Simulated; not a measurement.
# AlClH6OSi2: vertical spin-state energies

A script is to give vertical spin-state energies; the system is AlClH6OSi2. SMILES: O[SiH2][SiH]([AlH2])Cl.

Program: an electronic-structure code, driven from Python. Level of theory: Hartree-Fock/6-31G. These are calculated values, not measurements.

## (1) The system

Bond lengths: O1–Si2 1.671 Å, Si2–Si3 2.201 Å, Si3–Al4 2.361 Å, Si3–Cl5 2.105 Å, O1–H6 0.962 Å, Si2–H7 1.450 Å, Si2–H8 1.485 Å, Si3–H9 1.447 Å, Al4–H10 1.588 Å, Al4–H11 1.646 Å. Angles (14 of 16 angles, heavy atoms first): O1–Si2–Si3 107.9°, Si2–Si3–Al4 111.6°, Si2–Si3–Cl5 110.2°, Al4–Si3–Cl5 107.8°, O1–Si2–H7 110.4°, O1–Si2–H8 110.9°, Si3–Si2–H7 108.4°, Si3–Si2–H8 107.7°, Si2–O1–H6 109.9°, Si2–Si3–H9 112.1°, Al4–Si3–H9 107.1°, Cl5–Si3–H9 107.9°, Si3–Al4–H10 122.4°, Si3–Al4–H11 119.0°.

alclh6osi2.xyz, read by the script:

```xyz
11

O    -1.73900    1.43110   -0.29440
Si   -1.02680    0.25000   -1.23710
Si    0.99770   -0.11320   -0.45410
Al    0.94450   -0.81730    1.79900
Cl    2.14030    1.65190   -0.54880
H    -1.88730    1.09500    0.59440
H    -1.77980   -0.98680   -1.15350
H    -0.89180    0.70630   -2.64380
H     1.69640   -1.13580   -1.20200
H     1.44620   -2.25440    2.25320
H     0.16490    0.11610    2.90780
```

## (2) The code

run_spin.py reads:

```python
"""Vertical spin-state energies of AlClH6OSi2."""

import warnings

import dft as az

warnings.simplefilter("ignore", az.DeckWarning)

molecule = az.Crystal.molecule_from_extxyz("alclh6osi2.xyz")

base = (
    molecule.calculation()
    .basis(gaussian="6-31G")
    .functional("hf")
)
found = {}
for unpaired in [0, 2]:
    summary = base.spin("collinear", total=unpaired).run(threads=1).report
    s = unpaired / 2
    found[unpaired] = summary["free_energy_ev"]
    print(f"2S+1 = {unpaired + 1}: E = {found[unpaired]:.5f} eV, <S^2> = {abs(summary['mean_field']['state']['spin_squared']):.3f} (pure state {s * (s + 1):.2f})")
lowest = min(found, key=found.get)
for unpaired, e in found.items():
    print(f"multiplicity {unpaired + 1}: {96.485332 * (e - found[lowest]):.1f} kJ/mol above the lowest")
```

## (3) What the engine is handed

The engine receives this input (first run):

```yaml
crystal:
  periodic: [false, false, false]
  atoms:
    - { symbol: O, position_ang: [-1.739, 1.4311, -0.2944] }
    - { symbol: Si, position_ang: [-1.0268, 0.25, -1.2371] }
    - { symbol: Si, position_ang: [0.9977, -0.1132, -0.4541] }
    - { symbol: Al, position_ang: [0.9445, -0.8173, 1.799] }
    - { symbol: Cl, position_ang: [2.1403, 1.6519, -0.5488] }
    - { symbol: H, position_ang: [-1.8873, 1.095, 0.5944] }
    - { symbol: H, position_ang: [-1.7798, -0.9868, -1.1535] }
    - { symbol: H, position_ang: [-0.8918, 0.7063, -2.6438] }
    - { symbol: H, position_ang: [1.6964, -1.1358, -1.202] }
    - { symbol: H, position_ang: [1.4462, -2.2544, 2.2532] }
    - { symbol: H, position_ang: [0.1649, 0.1161, 2.9078] }
basis:
  gaussian:
    orbitals: "6-31G"
hamiltonian:
  xc: hf
magnetization:
  spin_polarized: true
  initial_magnetization: 0.0
```

## (4) Launch

The run is started by

```console
python run_spin.py
```

Output:

```text
2S+1 = 1: E = -36938.00520 eV, <S^2> = 0.000 (pure state 0.00)
2S+1 = 3: E = -36934.31861 eV, <S^2> = 2.010 (pure state 2.00)
multiplicity 1: 0.0 kJ/mol above the lowest
multiplicity 3: 355.7 kJ/mol above the lowest
```

Wall time 7.3 s (1 thread of Arm Neoverse V2, shared host); peak memory 0.28 GiB.

## (5) What changed from run to run

The engine's inputs for the other runs:

Run 2, against run 1:

```diff
@@ -22 +22 @@
-  initial_magnetization: 0.0
+  initial_magnetization: 2.0
```

## (6) What each run gave

The 2 runs, in the order started:

```tsv
run	2S+1	energy from run 1 (eV)	<S²>	SCF cycles	CPU time (s)
1	1	0.0000	0.00	11	1.7
2	3	3.6866	2.01	80	5.3
```

## (7) Results

| quantity | value |
| --- | --- |
| runs compared | 2 |
| lowest | run 1 (2S+1 = 1) |
| next above it by | 3.687 eV |

In order: multiplicity 1 (+0.00 eV) and multiplicity 3 (+3.69 eV), all at the one geometry. What to keep in mind:
- The geometry is a force-field or estimated start, not a minimum of this method, and the basis set is short of its limit. All parts are taken at fixed geometry, without zero-point energy.
